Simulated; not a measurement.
# AsGe3H9: relaxing the atoms

The task, for AsGe3H9: one run (relaxing the atoms).

Program: an electronic-structure code. Level of theory: DFT PBE0, Gaussian basis def2-svp. These are calculated values, not measurements.

## 1. The structure to begin with

Bond lengths: As1–Ge2 2.398 Å, As1–Ge3 2.398 Å, As1–Ge4 2.398 Å, Ge2–H5 1.550 Å, Ge2–H6 1.550 Å, Ge2–H7 1.550 Å, Ge3–H8 1.550 Å, Ge3–H9 1.550 Å, Ge3–H10 1.550 Å, Ge4–H11 1.550 Å, Ge4–H12 1.550 Å, Ge4–H13 1.550 Å. Angles (14 of 21 angles, heavy atoms first): Ge2–As1–Ge3 92.2°, Ge2–As1–Ge4 92.2°, Ge3–As1–Ge4 92.2°, As1–Ge2–H5 109.3°, As1–Ge2–H6 109.6°, As1–Ge2–H7 109.3°, As1–Ge3–H8 109.3°, As1–Ge3–H9 109.3°, As1–Ge3–H10 109.6°, As1–Ge4–H11 109.6°, As1–Ge4–H12 109.3°, As1–Ge4–H13 109.3°, H5–Ge2–H6 109.4°, H5–Ge2–H7 109.7°.

As a file:

```xyz
13

As    0.1005    0.2743   -1.3962
Ge    0.1090    1.9722    0.2972
Ge   -1.7656   -0.8479   -0.3917
Ge    1.6769   -1.0689   -0.1873
H    -1.0885    2.9295    0.0701
H    -0.0163    1.3137    1.6949
H     1.4370    2.7673    0.2200
H    -3.0568   -0.0315   -0.6533
H    -1.9065   -2.2626   -1.0088
H    -1.5364   -0.9732    1.1362
H     1.2552   -1.1524    1.3019
H     1.7081   -2.4947   -0.7942
H     3.0833   -0.4257   -0.2888
```

## 2. Relaxing the atoms: AsGe3H9

input.yaml reads:

```yaml
crystal:
  periodic: [false, false, false]
  atoms:
    - { symbol: As, position_ang: [0.100497, 0.274286, -1.396216] }
    - { symbol: Ge, position_ang: [0.108978, 1.972155, 0.29722] }
    - { symbol: Ge, position_ang: [-1.765581, -0.847883, -0.391703] }
    - { symbol: Ge, position_ang: [1.676887, -1.068909, -0.18734] }
    - { symbol: H, position_ang: [-1.08851, 2.929475, 0.070072] }
    - { symbol: H, position_ang: [-0.016271, 1.313652, 1.694885] }
    - { symbol: H, position_ang: [1.437049, 2.767328, 0.219996] }
    - { symbol: H, position_ang: [-3.056766, -0.031518, -0.653285] }
    - { symbol: H, position_ang: [-1.906477, -2.262585, -1.008793] }
    - { symbol: H, position_ang: [-1.536387, -0.973181, 1.13622] }
    - { symbol: H, position_ang: [1.255174, -1.15241, 1.301943] }
    - { symbol: H, position_ang: [1.708074, -2.49466, -0.794216] }
    - { symbol: H, position_ang: [3.083332, -0.425749, -0.288783] }
basis:
  gaussian: { orbitals: def2-svp }
hamiltonian:
  xc: pbe0
magnetization:
  spin_polarized: false
relax:
  f_tol: 0.02
  max_steps: 100
scf:
  lower_state_search: "off"
```

Run with:

```sh
$ dft run input.yaml --threads 2 --pin off --max-ram 8192MiB --backend cpu --events-out ev --progress --plain --runs-dir out
```

Standard output (excerpt; [...] marks lines left out):

```text
[...]
Functional definition: PBE0
[...]
1849 factors; integrals over basis functions are off by at most 3.5e-4 eV
[...]
mean field -230485.71063772 eV, -8470.1936371105 hartree, gradient 4.1e-6 eV, S^2 0.000000; 0 other end points of the search recorded, 0 dependent functions left out
[...]
reference -230485.71067227 eV, -8470.1936383800 hartree; 69, 69 occupied and 104, 104 virtual orbitals, 1849 factors
relax step   1: F+E_penalty+E_count = -230485.71063772 eV  Δ(F+E_penalty+E_count) = +0.000e0 eV  max|allowed force component| = 5.207e-1 eV/Å  Δτ_max = 0.0000 Å  (14 SCF iters, accepted)
[...]
relax step   4: F+E_penalty+E_count = -230485.75637603 eV  Δ(F+E_penalty+E_count) = -4.175e-3 eV  max|allowed force component| = 4.675e-2 eV/Å  Δτ_max = 0.0550 Å  (18 SCF iters, accepted)
[...]
relax step   5: F+E_penalty+E_count = -230485.75677745 eV  Δ(F+E_penalty+E_count) = -4.014e-4 eV  max|allowed force component| = 1.140e-2 eV/Å  Δτ_max = 0.0100 Å  (19 SCF iters, accepted)
Total energy: -230485.75681252 eV, -8470.1953340030 hartree
Atom 0 at     0.095362     0.260378    -1.324768 Å, force    -0.000263    -0.000770     0.003564 eV/Å
Atom 1 at     0.111236     2.037866     0.330258 Å, force    -0.000421    -0.011405    -0.005238 eV/Å
Atom 2 at    -1.829653    -0.882454    -0.382951 Å, force     0.011002     0.005951    -0.001166 eV/Å
Atom 3 at     1.734550    -1.111294    -0.171363 Å, force    -0.009938     0.007295    -0.002408 eV/Å
Atom 4 at    -1.071130     2.981098     0.039230 Å, force     0.001045     0.000013     0.001980 eV/Å
Atom 5 at    -0.008787     1.500813     1.771251 Å, force     0.000376     0.004929    -0.001011 eV/Å
Atom 6 at     1.430146     2.820507     0.187714 Å, force    -0.001261     0.000161     0.001843 eV/Å
Atom 7 at    -3.088482    -0.054127    -0.701685 Å, force    -0.000051    -0.001583     0.001618 eV/Å
Atom 8 at    -1.949044    -2.263539    -1.054304 Å, force    -0.001046     0.000404     0.001907 eV/Å
Atom 9 at    -1.714929    -1.067071     1.144151 Å, force    -0.003919    -0.001604    -0.002589 eV/Å
Atom 10 at     1.418106    -1.268226     1.330143 Å, force     0.003960    -0.002110    -0.002121 eV/Å
Atom 11 at     1.755233    -2.501373    -0.834399 Å, force     0.000858     0.000282     0.002020 eV/Å
Atom 12 at     3.117390    -0.452578    -0.333277 Å, force    -0.000342    -0.001564     0.001601 eV/Å
Dipole moment:    -0.007789    -0.021202     0.108269 e Å
Checks for a lower state left out: stability, starts, cluster_reference, orbital_swaps, neighbouring_geometries, increment
```

It took 42 s on 2 threads of Intel Xeon at 2.30GHz, shared host; peak memory 0.66 GiB.

Step by step:

```csv
step,E - E(step 1) (eV),largest force component (eV/Å)
1,0.0000,0.5207
2,-0.0351,0.1014
3,-0.0416,0.2107
4,-0.0457,0.0468
5,-0.0461,0.0114
```

Step 1 is the start.

Before: Bond lengths: As1–Ge2 2.398 Å, As1–Ge3 2.398 Å, As1–Ge4 2.398 Å, Ge2–H5 1.550 Å, Ge2–H6 1.550 Å, Ge2–H7 1.550 Å, Ge3–H8 1.550 Å, Ge3–H9 1.550 Å, Ge3–H10 1.550 Å, Ge4–H11 1.550 Å, Ge4–H12 1.550 Å, Ge4–H13 1.550 Å. Angles (14 of 21 angles, heavy atoms first): Ge2–As1–Ge3 92.2°, Ge2–As1–Ge4 92.2°, Ge3–As1–Ge4 92.2°, As1–Ge2–H5 109.3°, As1–Ge2–H6 109.6°, As1–Ge2–H7 109.3°, As1–Ge3–H8 109.3°, As1–Ge3–H9 109.3°, As1–Ge3–H10 109.6°, As1–Ge4–H11 109.6°, As1–Ge4–H12 109.3°, As1–Ge4–H13 109.3°, H5–Ge2–H6 109.4°, H5–Ge2–H7 109.7°.

After: Bond lengths: As1–Ge2 2.429 Å, As1–Ge3 2.429 Å, As1–Ge4 2.429 Å, Ge2–H5 1.540 Å, Ge2–H6 1.542 Å, Ge2–H7 1.540 Å, Ge3–H8 1.540 Å, Ge3–H9 1.540 Å, Ge3–H10 1.542 Å, Ge4–H11 1.542 Å, Ge4–H12 1.540 Å, Ge4–H13 1.540 Å. Angles (14 of 21 angles, heavy atoms first): Ge2–As1–Ge3 94.9°, Ge2–As1–Ge4 94.9°, Ge3–As1–Ge4 94.9°, As1–Ge2–H5 108.3°, As1–Ge2–H6 112.4°, As1–Ge2–H7 108.3°, As1–Ge3–H8 108.3°, As1–Ge3–H9 108.3°, As1–Ge3–H10 112.4°, As1–Ge4–H11 112.4°, As1–Ge4–H12 108.3°, As1–Ge4–H13 108.3°, H5–Ge2–H6 109.3°, H5–Ge2–H7 109.2°.

## 3. Results

```
step  energy (eV)  charge  2S+1 typed  ⟨S²⟩  dipole (D)  time
   2  -230485.757       0           1  0.00        0.53  42 s
```

In words: The values hold for the settings typed; their convergence was not tested in this session.
